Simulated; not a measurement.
# P2W: one candidate structure

Where does P2W go from the start given, random cell with space group Pmma (No. 51)?

Program: an electronic-structure code. Level of theory: DFT PBE, scalar-relativistic, plane waves, PAW. These are calculated values, not measurements.

1 further run of the same task is left out (it didn't finish).

## 1. Starting point

The structure is orthorhombic, space group Pmma (No. 51). The conventional cell has a = 4.136 Å, b = 3.682 Å, c = 7.210 Å, α = 90.00°, β = 90.00°, γ = 90.00°. P (site symmetry m) has 3 P at 2.07 to 2.35 Å and 2 W at 2.50 Å as nearest neighbours. W (site symmetry mm2) is surrounded by 4 P at 2.50 Å.

Structure file:

```
CELL_PARAMETERS angstrom
4.13564 0.00000 0.00000
0.00000 3.68203 0.00000
0.00000 0.00000 7.20962
ATOMIC_POSITIONS crystal
P 0.00000 0.50000 0.33677
P 0.00000 0.50000 0.66323
P 0.50000 0.50000 0.33677
P 0.50000 0.50000 0.66323
W 0.75000 0.00000 0.84854
W 0.25000 0.00000 0.15146
```

## 2. Coarse relaxation

input.yaml reads:

```yaml
crystal:
  lattice:
    - [4.1356412806, 0.0, 0.0]
    - [0.0, 3.6820304185, 0.0]
    - [0.0, 0.0, 7.209620774]
  atoms:
    - { symbol: P, position: [0.0, 0.5, 0.3367736427] }
    - { symbol: P, position: [0.0, 0.5, 0.6632263573] }
    - { symbol: P, position: [0.5, 0.5, 0.3367736427] }
    - { symbol: P, position: [0.5, 0.5, 0.6632263573] }
    - { symbol: W, position: [0.75, 0.0, 0.8485418762] }
    - { symbol: W, position: [0.25, 0.0, 0.1514581238] }
basis:
  ecutwfc: 420
kpoints:
  mp_grid: { grid: [4, 6, 4] }
hamiltonian:
  xc: pbe
scf:
  occupations: { method: gaussian, width: 0.1 }
  lower_state_search: "off"
output:
  forces: true
  stress: true
  eigenvalues: true
relax:
  adjacent_minimum: "off"
  f_tol: 0.04
  max_steps: 70
  cell: { stress_tol: 0.4 }
```

Launch:

```sh
dft run input.yaml --threads 1 --pin off --max-ram 2560MiB --backend cpu --events-out ev --progress --plain --runs-dir out
```

What it wrote:

```text
Warning: RAYON_NUM_THREADS=1 ignored (pool sized by the plan → 1); use --threads N
Engine: dft, aarch64-unknown-linux-gnu
Pseudopotentials: kind: paw
Pseudopotential: P, paw, valence charge 5, recommended cutoff 420 eV (normal), P.paw
Pseudopotential: W, paw, valence charge 14, recommended cutoff 420 eV (normal), W.paw
Functional definition: PBE
  parameter kappa = 0.804
  parameter beta = 0.06672455060314922
  exchange = pbe_x(kappa = kappa, mu = beta*pi^2/3)
  correlation = pbe_c(beta = beta)
Crystal: 6 atoms, lattice volume = 109.785 Å³
Basis set: ecut = 420 eV, 2129 PW (Γ), exchange–correlation on 60×50×100 points (8 copies of the dense FFT grid, shifted against one another)
Bands: 30, of which v1, the nominal top of the filled ones, is band 24 counted from 1 (23 counted from 0)
Symmetry: 8 space group operations
Space group: Pmma (ITA 51), of the structure as read, at distance tolerance 4.8e-5 Å
k-points: 36 of 96
Non-local potential: P, projectors of the file, l = 0: 2, l = 1: 2, l = 2: 2
Non-local potential: W, projectors of the file, l = 0: 3, l = 1: 2, l = 2: 2, l = 3: 1
PAW form: soft (Blöchl's): semilocal exchange-correlation on the pseudo side does not see the compensation charge
PAW one-centre angular grid: P, 110 points (default); XC on 64 Gauss nodes
PAW one-centre angular grid: W, 590 points (default); XC on 64 Gauss nodes
Initial density: superposition of atomic densities (neutral atoms: chi_scale 0, normalization atom), corrected by the library's trained network
Initial wavefunctions: pseudopotential atomic-orbital guess
Functional: x = pbe(κ = 0.804, μ = 0.2195149727645171), c = pbe(β = 0.06672455060314922)
SCF iter   1: F=—  HF=-23787.893824 eV  |F-HF|=—  |Δ(HF+E_count)|=         —  Δρ=1.01e-2  dr2=2.73e-1  ethr=1.77e-3  ⟨swp⟩=7.9  Hψ=5869  notcnv=0
preconditioner: auto → Resta (q_TF=auto, 2.377 Å⁻¹)  ε∞=9.2  [insulator: Δε(μ)=0.153 eV  Ē_g=6.997 eV  σ=0.100 eV  W_gap=0.52  n_scr=24 (ndim 8)  ℏωp=20.0 eV  f_vac=0.000  D(μ)=5.50/eV (n_scr^D=46)  ε∞_Penn≈9.2]
SCF iter   2: F=—  HF=-23787.863978 eV  |F-HF|=—  |Δ(HF+E_count)|=   2.98e-2  Δρ=5.09e-3  dr2=5.80e-2  ethr=5.68e-4  ⟨swp⟩=1.5  Hψ=1412  notcnv=0  defer=3
preconditioner: auto → Kerker (q_TF=auto, 2.377 Å⁻¹)  [metal: Δε(μ)=0.129 eV  Ē_g=6.956 eV  σ=0.100 eV  W_gap=0.47  n_scr=24 (ndim 8)  ℏωp=20.0 eV  f_vac=0.000  D(μ)=5.26/eV (n_scr^D=46)]
SCF iter   3: F=—  HF=-23787.857664 eV  |F-HF|=—  |Δ(HF+E_count)|=   6.31e-3  Δρ=9.22e-4  dr2=1.11e-3  ethr=1.21e-4  ⟨swp⟩=2.0  Hψ=1359  notcnv=0  defer=3
SCF iter   4: F=—  HF=-23787.857766 eV  |F-HF|=—  |Δ(HF+E_count)|=   1.02e-4  Δρ=2.79e-4  dr2=2.83e-4  ethr=2.32e-6  ⟨swp⟩=2.7  Hψ=1669  notcnv=0  defer=3
SCF iter   5: F=—  HF=-23787.857747 eV  |F-HF|=—  |Δ(HF+E_count)|=   1.89e-5  Δρ=7.45e-5  dr2=1.17e-5  ethr=5.89e-7  ⟨swp⟩=2.0  Hψ=1310  notcnv=0  defer=3
SCF iter   6: F=—  HF=-23787.857728 eV  |F-HF|=—  |Δ(HF+E_count)|=   1.88e-5  Δρ=2.16e-5  dr2=8.60e-7  ethr=2.44e-8  ⟨swp⟩=2.2  Hψ=1600  notcnv=0  defer=26
SCF iter   7: F=-23787.857729 eV  HF=-23787.857729 eV  |F-HF|=3.68e-8  |Δ(HF+E_count)|=   1.09e-7  Δρ=5.19e-6  dr2=9.21e-8  ethr=2.08e-10  ⟨swp⟩=11.9  Hψ=5859  notcnv=0
SCF 1 converged in 7 iterations: F = -23787.857729 eV  dr2 = 9.21e-8
relax step   1: F+E_penalty+E_count = -23787.85772855 eV  Δ(F+E_penalty+E_count) = +0.000e0 eV  max|allowed force component| = 1.122e0 eV/Å  Δτ_max = 0.0000 Å  P = +0.738 GPa  Ω = 109.785 Å³  (7 SCF iters, dr2 threshold 1.00e-7 eV, accepted)
Crystal: 6 atoms, lattice volume = 104.121 Å³
Basis set: ecut = 420 eV, 2035 PW (Γ), exchange–correlation on 60×50×100 points (8 copies of the dense FFT grid, shifted against one another)
Initial density: handed on by an earlier stage of this run
Initial wavefunctions: those handed on with the density
iter 1 solved again at ethr=2.09e-3 eV; its pass at ethr=3.10e-3 eV (dr2=1.00e0 eV) is discarded
SCF iter   1: F=—  HF=-23789.736421 eV  |F-HF|=—  |Δ(HF+E_count)|=         —  Δρ=2.03e-2  dr2=1.00e0  ethr=2.09e-3  ⟨swp⟩=1.0  Hψ=7062  notcnv=0
preconditioner: auto → Kerker (q_TF=auto, 2.398 Å⁻¹)  [metal: Δε(μ)=0.063 eV  Ē_g=7.037 eV  σ=0.100 eV  W_gap=0.33  n_scr=24 (ndim 8)  ℏωp=20.6 eV  f_vac=0.000  D(μ)=2.74/eV (n_scr^D=16)]
SCF iter   2: F=—  HF=-23789.633424 eV  |F-HF|=—  |Δ(HF+E_count)|=   1.03e-1  Δρ=1.08e-2  dr2=2.75e-1  ethr=2.09e-3  ⟨swp⟩=1.3  Hψ=1096  notcnv=0
SCF iter   3: F=—  HF=-23789.594246 eV  |F-HF|=—  |Δ(HF+E_count)|=   3.92e-2  Δρ=1.44e-3  dr2=2.63e-3  ethr=5.73e-4  ⟨swp⟩=2.3  Hψ=1528  notcnv=0
SCF iter   4: F=—  HF=-23789.594505 eV  |F-HF|=—  |Δ(HF+E_count)|=   2.58e-4  Δρ=3.40e-4  dr2=1.44e-4  ethr=5.47e-6  ⟨swp⟩=2.3  Hψ=1834  notcnv=0  defer=4
SCF iter   5: F=—  HF=-23789.594553 eV  |F-HF|=—  |Δ(HF+E_count)|=   4.86e-5  Δρ=8.08e-5  dr2=1.15e-5  ethr=2.99e-7  ⟨swp⟩=2.3  Hψ=1602  notcnv=0  defer=4
SCF iter   6: F=—  HF=-23789.594559 eV  |F-HF|=—  |Δ(HF+E_count)|=   6.19e-6  Δρ=2.54e-5  dr2=1.42e-6  ethr=2.40e-8  ⟨swp⟩=2.0  Hψ=1560  notcnv=0  defer=4
SCF iter   7: F=-23789.594560 eV  HF=-23789.594560 eV  |F-HF|=5.27e-8  |Δ(HF+E_count)|=   7.75e-7  Δρ=7.09e-6  dr2=1.74e-7  ethr=1.25e-9  ⟨swp⟩=9.2  Hψ=4987  notcnv=0
SCF 2 converged in 7 iterations: F = -23789.594560 eV  dr2 = 1.74e-7
relax step   2: F+E_penalty+E_count = -23789.59456008 eV  Δ(F+E_penalty+E_count) = -1.737e0 eV  max|allowed force component| = 7.058e-1 eV/Å  Δτ_max = 0.1372 Å  P = +0.936 GPa  Ω = 104.121 Å³  energy of the carried Pulay correction = +1.296e-3 eV  (7 SCF iters, dr2 threshold 6.00e-7 eV, accepted)
Crystal: 6 atoms, lattice volume = 100.269 Å³
Basis set: ecut = 420 eV, 1989 PW (Γ), exchange–correlation on 60×50×100 points (8 copies of the dense FFT grid, shifted against one another)
iter 1 solved again at ethr=8.09e-4 eV; its pass at ethr=3.10e-3 eV (dr2=3.88e-1 eV) is discarded
SCF iter   1: F=—  HF=-23790.885690 eV  |F-HF|=—  |Δ(HF+E_count)|=         —  Δρ=1.53e-2  dr2=3.90e-1  ethr=8.09e-4  ⟨swp⟩=1.1  Hψ=6971  notcnv=0
preconditioner: auto → Kerker (q_TF=auto, 2.413 Å⁻¹)  [metal: Δε(μ)=0.027 eV  Ē_g=7.282 eV  σ=0.100 eV  W_gap=0.15  n_scr=24 (ndim 8)  ℏωp=21.0 eV  f_vac=0.000  D(μ)=3.50/eV (n_scr^D=32)]
SCF iter   2: F=—  HF=-23790.831923 eV  |F-HF|=—  |Δ(HF+E_count)|=   5.38e-2  Δρ=8.31e-3  dr2=1.12e-1  ethr=8.09e-4  ⟨swp⟩=1.4  Hψ=1101  notcnv=0
SCF iter   3: F=—  HF=-23790.810101 eV  |F-HF|=—  |Δ(HF+E_count)|=   2.18e-2  Δρ=1.12e-3  dr2=1.33e-3  ethr=2.34e-4  ⟨swp⟩=2.2  Hψ=1517  notcnv=0
SCF iter   4: F=—  HF=-23790.810248 eV  |F-HF|=—  |Δ(HF+E_count)|=   1.47e-4  Δρ=2.60e-4  dr2=6.70e-5  ethr=2.78e-6  ⟨swp⟩=2.2  Hψ=1734  notcnv=0  defer=2
SCF iter   5: F=—  HF=-23790.810271 eV  |F-HF|=—  |Δ(HF+E_count)|=   2.26e-5  Δρ=4.50e-5  dr2=2.52e-6  ethr=1.39e-7  ⟨swp⟩=2.2  Hψ=1566  notcnv=0  defer=2
SCF iter   6: F=-23790.810271 eV  HF=-23790.810271 eV  |F-HF|=3.77e-8  |Δ(HF+E_count)|=   8.44e-7  Δρ=1.06e-5  dr2=1.25e-7  ethr=1.25e-9  ⟨swp⟩=8.8  Hψ=5288  notcnv=0
SCF 3 converged in 6 iterations: F = -23790.810271 eV  dr2 = 1.25e-7
relax step   3: F+E_penalty+E_count = -23790.81027149 eV  Δ(F+E_penalty+E_count) = -1.216e0 eV  max|allowed force component| = 1.065e0 eV/Å  Δτ_max = 0.0513 Å  P = +2.058 GPa  Ω = 100.269 Å³  energy of the carried Pulay correction = +2.217e-3 eV  (6 SCF iters, dr2 threshold 6.00e-7 eV, accepted)
[... from here on, the SCF cycles and remarks between the steps are left out ...]
relax step   4: F+E_penalty+E_count = -23791.64303294 eV  Δ(F+E_penalty+E_count) = -8.328e-1 eV  max|allowed force component| = 6.148e-1 eV/Å  Δτ_max = 0.0607 Å  P = +1.347 GPa  Ω = 98.307 Å³  energy of the carried Pulay correction = +2.700e-3 eV  (6 SCF iters, dr2 threshold 6.00e-7 eV, accepted)
relax step   5: F+E_penalty+E_count = -23792.00079565 eV  Δ(F+E_penalty+E_count) = -3.578e-1 eV  max|allowed force component| = 4.472e-1 eV/Å  Δτ_max = 0.0974 Å  P = +2.463 GPa  Ω = 95.174 Å³  energy of the carried Pulay correction = +3.489e-3 eV  (6 SCF iters, dr2 threshold 6.00e-7 eV, accepted)
relax step   6: F+E_penalty+E_count = -23792.11283933 eV  Δ(F+E_penalty+E_count) = -1.120e-1 eV  max|allowed force component| = 4.697e-1 eV/Å  Δτ_max = 0.1283 Å  P = -2.738 GPa  Ω = 96.609 Å³  energy of the carried Pulay correction = +3.125e-3 eV  (6 SCF iters, dr2 threshold 6.00e-7 eV, accepted)
relax step   7: F+E_penalty+E_count = -23792.13512731 eV  Δ(F+E_penalty+E_count) = -2.229e-2 eV  max|allowed force component| = 8.610e-2 eV/Å  Δτ_max = 0.0166 Å  P = +1.009 GPa  Ω = 94.522 Å³  energy of the carried Pulay correction = +3.657e-3 eV  (6 SCF iters, dr2 threshold 6.00e-7 eV, accepted)
relax step   8: F+E_penalty+E_count = -23792.13946858 eV  Δ(F+E_penalty+E_count) = -4.341e-3 eV  max|allowed force component| = 5.654e-2 eV/Å  Δτ_max = 0.0211 Å  P = +0.076 GPa  Ω = 95.189 Å³  energy of the carried Pulay correction = +3.485e-3 eV  (6 SCF iters, dr2 threshold 6.00e-7 eV, accepted)
relax step   9: F+E_penalty+E_count = -23792.14027633 eV  Δ(F+E_penalty+E_count) = -8.077e-4 eV  max|allowed force component| = 6.072e-3 eV/Å  Δτ_max = 0.0040 Å  P = -0.007 GPa  Ω = 95.169 Å³  energy of the carried Pulay correction = +3.491e-3 eV  (6 SCF iters, dr2 threshold 2.00e-7 eV, accepted)
relax step  10: F+E_penalty+E_count = -23792.18292196 eV  Δ(F+E_penalty+E_count) = -4.265e-2 eV  max|allowed force component| = 8.305e-3 eV/Å  Δτ_max = 0.0000 Å  P = +0.544 GPa  Ω = 95.169 Å³  stress off target by 1.59e0 GPa  SCF on the basis re-selected at this cell (its energy is not comparable with the rows above)  (6 SCF iters)
relax step  11: F+E_penalty+E_count = -23792.18625939 eV  Δ(F+E_penalty+E_count) = -3.337e-3 eV  max|allowed force component| = 2.275e-2 eV/Å  Δτ_max = 0.0097 Å  P = +0.034 GPa  Ω = 95.137 Å³  energy of the carried Pulay correction = +9.603e-6 eV  (6 SCF iters, dr2 threshold 6.00e-7 eV, accepted)
iter 1 solved again at ethr=2.32e-7 eV; its pass at ethr=3.10e-3 eV (dr2=1.11e-4 eV) is discarded
SCF iter   1: F=—  HF=-23792.186269 eV  |F-HF|=—  |Δ(HF+E_count)|=         —  Δρ=3.26e-5  dr2=4.05e-8  ethr=2.32e-7  ⟨swp⟩=3.2  Hψ=7978  notcnv=0
eigensolver tolerance schedule: the retry pair's looser diagonalisation over-reported the residual by 2744.94 of it (diagonalisation noise at 0.26 of the residual, at the tolerance the schedule requests for it); recorded, not acted on — ethr = c·dr2/N_el stays at c = 1.0e-1
preconditioner: auto → Kerker (q_TF=auto, 2.434 Å⁻¹)  [metal: Δε(μ)=0.076 eV  Ē_g=7.524 eV  σ=0.100 eV  W_gap=0.37  n_scr=20 (ndim 8)  ℏωp=21.5 eV  f_vac=0.000  D(μ)=1.97/eV (n_scr^D=10)]
SCF iter   2: F=—  HF=-23792.186264 eV  |F-HF|=—  |Δ(HF+E_count)|=   5.18e-6  Δρ=1.67e-5  dr2=1.07e-8  ethr=8.44e-11  ⟨swp⟩=3.2  Hψ=2463  notcnv=0
iter 3 did not close the SCF: its close was put off for the readings that it lacked (scf_convergence_deferred on its scf_iter line)
SCF iter   3: F=-23792.186265 eV  HF=-23792.186265 eV  |F-HF|=2.22e-10  |Δ(HF+E_count)|=   8.94e-7  Δρ=5.59e-7  dr2=1.14e-10  ethr=2.23e-11  ⟨swp⟩=2.8  Hψ=1956  notcnv=0
iter 4 did not close the SCF: its close was put off for the readings that it lacked (scf_convergence_deferred on its scf_iter line)
SCF iter   4: F=-23792.186265 eV  HF=-23792.186265 eV  |F-HF|=3.64e-11  |Δ(HF+E_count)|=  2.07e-10  Δρ=2.20e-7  dr2=3.71e-11  ethr=1.00e-12  ⟨swp⟩=1.0  Hψ=1080  notcnv=0
iter 5 did not close the SCF: its close was put off for the readings that it lacked (scf_convergence_deferred on its scf_iter line)
SCF iter   5: F=-23792.186265 eV  HF=-23792.186265 eV  |F-HF|=1.09e-11  |Δ(HF+E_count)|=  3.64e-11  Δρ=5.45e-8  dr2=5.67e-12  ethr=1.00e-12  ⟨swp⟩=1.0  Hψ=1080  notcnv=0
iter 6 did not close the SCF: its close was put off for the readings that it lacked (scf_convergence_deferred on its scf_iter line)
SCF iter   6: F=-23792.186265 eV  HF=-23792.186265 eV  |F-HF|=7.28e-12  |Δ(HF+E_count)|=  1.09e-11  Δρ=1.38e-8  dr2=4.77e-13  ethr=1.00e-12  ⟨swp⟩=1.0  Hψ=1080  notcnv=0
SCF iter   7: F=-23792.186265 eV  HF=-23792.186265 eV  |F-HF|=1.09e-11  |Δ(HF+E_count)|=    0.00e0  Δρ=3.53e-9  dr2=1.41e-14  ethr=1.00e-12  ⟨swp⟩=1.3  Hψ=2410  notcnv=0
SCF 12 converged in 7 iterations: F = -23792.186265 eV  dr2 = 1.41e-14
relax step  12: F+E_penalty+E_count = -23792.18626494 eV  Δ(F+E_penalty+E_count) = -5.546e-6 eV  max|allowed force component| = 2.271e-2 eV/Å  Δτ_max = 0.0000 Å  P = +0.034 GPa  Ω = 95.137 Å³  stress off target by 9.53e-2 GPa  SCF on the basis re-selected at this cell (its energy is not comparable with the rows above)  (7 SCF iters)
basis re-selected at this cell: Δ(F+E_penalty+E_count) = -5.546e-6 eV, ΔP = -0.000 GPa vs the last step (what re-selecting the basis moved, of the pressure what is left beyond the Pulay correction that the steps carried, after the strain that the cell walked since its last selection, with what the two solves' SCF thresholds leave and, on support functions, any second-order correction that the steps lacked; it is no measure of the basis error at this ecutwfc). This SCF's stress stands 9.53e-2 GPa from its target on what of the cell is left free (relax.cell.stress_tol is 4.00e-1 GPa) and its largest allowed force component is 2.27e-2 eV/Å (relax.f_tol is 4.00e-2 eV/Å): within both
SCF converged after 7 iterations
Free energy (F): -23792.186265 eV
Harris-Foulkes:  -23792.186265 eV  (|F-HF|=1.09e-11)
Internal energy: -23792.176411 eV  (E = F + TS)
E sigma→0 (E₀):  -23792.181338 eV
Entropy (-TS):   -0.009854 eV (-1.642 meV/atom)
Fermi energy:    13.926315 eV
--- Per-component energies (eV) ---
  E_band       = -256.980258
  E_kinetic    = 1191.426845
  E_local      = -2542.322207  (includes V_loc(G=0)·N_el)
  E_nonlocal   = 135.568573
  E_hartree    = 982.445200
  E_xc         = -783.114699
  E_vxc        = -725.311511  (∫ρ·V_xc dr)
  E_paw        = -19402.934421  (= ΣΔE_a)
  E_vpaw       = -281.232245  (= ΣTr[D̂ρ^β])
  E_aug_tail   = -0.000114  (compensation charges beyond the density's cutoff)
  E_ewald      = -3373.245589
  E_smearing   = -0.009854  (= −TS)
  E_closure    = 0.000000  (closes the sum)
  Σ components = -23792.186265   (vs F -23792.186265, Δ=0.00e0)
--- Forces (eV/Å), atoms counted from 1 ---
  atom   1  P      0.02271288    -0.00000000    -0.00433495
  atom   2  P     -0.02271288     0.00000000     0.00433495
  atom   3  P     -0.02271288     0.00000000    -0.00433495
  atom   4  P      0.02271288    -0.00000000     0.00433495
  atom   5  W      0.00000000    -0.00000000     0.01657278
  atom   6  W     -0.00000000     0.00000000    -0.01657278
  max |Σ_I F_I| component: 3.47e-18 eV/Å
--- Stress (GPa, compression-positive) ---
       -0.008829       0.000000      -0.000000
        0.000000       0.015802       0.000000
       -0.000000       0.000000       0.095251
  P = ⅓ Tr σ = 0.0341 GPa (0.341 kbar)
--- Band table (eV; the first three rows and the last of 36) ---
  k-point 0: bands = ["-59.8220", "-59.7711", "-24.3512", "-24.2107", "-24.1430", "-24.1260", "-24.0995", "-23.6914", "-0.9198", "1.9554", "3.6267", "5.7399", "5.7628", "5.8242", "8.1198", "9.9435", "10.9462", "11.2661", "11.4789", "11.9662", "11.9671", "12.4661", "13.3538", "13.4696", "14.1741", "14.2224", "16.4657", "17.1623", "17.9842", "18.1369"]
  k-point 1: bands = ["-59.8220", "-59.7711", "-24.3511", "-24.2107", "-24.1429", "-24.1260", "-24.0998", "-23.6915", "-0.6678", "1.2952", "3.6244", "5.7015", "5.8532", "6.8821", "7.6334", "10.3693", "11.0129", "11.0346", "11.0553", "11.3401", "12.6097", "12.7813", "13.2102", "13.2735", "14.2449", "14.3730", "16.2864", "16.7214", "17.6766", "18.2550"]
  k-point 2: bands = ["-59.8220", "-59.7711", "-24.3511", "-24.2107", "-24.1427", "-24.1261", "-24.1000", "-23.6915", "-0.1721", "0.4878", "3.6220", "5.6444", "6.4948", "6.6185", "8.3093", "10.1923", "10.8140", "10.9891", "11.0883", "11.1292", "11.9046", "13.0355", "13.0807", "13.8550", "14.3350", "14.9187", "15.3387", "17.1173", "17.2874", "17.3809"]
  k-point 35: bands = ["-59.7905", "-59.7905", "-24.3595", "-24.3595", "-24.2166", "-24.2166", "-23.8838", "-23.8838", "1.6292", "1.6292", "3.7725", "3.7725", "8.1301", "8.1301", "8.9829", "8.9829", "9.2558", "9.2558", "10.3955", "10.3955", "12.4577", "12.4577", "12.9235", "12.9235", "14.8615", "14.8615", "15.3282", "15.3282", "16.6397", "16.6397"]
--- Relaxed structure (10 steps of the walk, 10 accepted, 2 SCFs on fresh bases) ---
  F+E_penalty+E_count = -23792.18626494 eV   max|allowed force component| = 2.271e-2 eV/Å   (the final SCF, on the basis selected at the relaxed cell)
  cell:  # Å, volume = 95.1371 Å³
    - [5.089453910659658, 0.0, 0.0]
    - [0.0, 3.261144990345798, 0.0]
    - [0.0, 0.0, 5.732030145715079]
  atoms:
    - { symbol: P, position: [-0.024315688712526887, 0.5000000000000001, 0.29160607114010584] }
    - { symbol: P, position: [0.024315688712526883, 0.5000000000000001, 0.7083939288598943] }
    - { symbol: P, position: [0.5243156887125268, 0.5000000000000001, 0.2916060711401058] }
    - { symbol: P, position: [0.4756843112874732, 0.5000000000000001, 0.7083939288598943] }
    - { symbol: W, position: [0.7500000000000001, -2.17942471667103e-36, 0.9036172826810798] }
    - { symbol: W, position: [0.25, -5.448561791677579e-35, 0.09638271731892013] }
```

Wall time 81 s (1 thread of Arm Neoverse V2, shared host); peak memory 0.4 GiB.

The steps of the relaxation:

```
step  energy from step 1 (eV/cell)  largest force component (eV/Å)  pressure (GPa)  volume (Å³)
   1                        0.0000                          1.1219            0.74       109.78
   2                       -1.7368                          0.7058            0.94       104.12
   3                       -2.9525                          1.0650            2.06       100.27
   4                       -3.7853                          0.6148            1.35        98.31
   5                       -4.1431                          0.4472            2.46        95.17
   6                       -4.2551                          0.4697           -2.74        96.61
   7                       -4.2774                          0.0861            1.01        94.52
   8                       -4.2817                          0.0565            0.08        95.19
   9                       -4.2825                          0.0061           -0.01        95.17
  10                       -4.3252                          0.0083            0.54        95.17
  11                       -4.3285                          0.0227            0.03        95.14
  12                       -4.3285                          0.0227            0.03        95.14
```

Step 1 is the start. Steps 10, 12 each repeat the geometry before them on a plane-wave basis chosen anew, so the energy can jump there without any move.

|  | before | after | change |
| --- | --- | --- | --- |
| a (Å) | 4.136 | 5.089 | +23.1 % |
| b (Å) | 3.682 | 3.261 | -11.4 % |
| c (Å) | 7.210 | 5.732 | -20.5 % |
| volume (Å³/atom) | 18.30 | 15.86 | -13.3 % |
| shortest distance (Å) | 2.068 | 2.297 | +11.1 % |
| space group (0.01 Å) | Pmma | Pmma | same |

The run keeps the 8 symmetry operations of the start, so it could not have lowered the symmetry.

(Continued in part 2 of 2.)
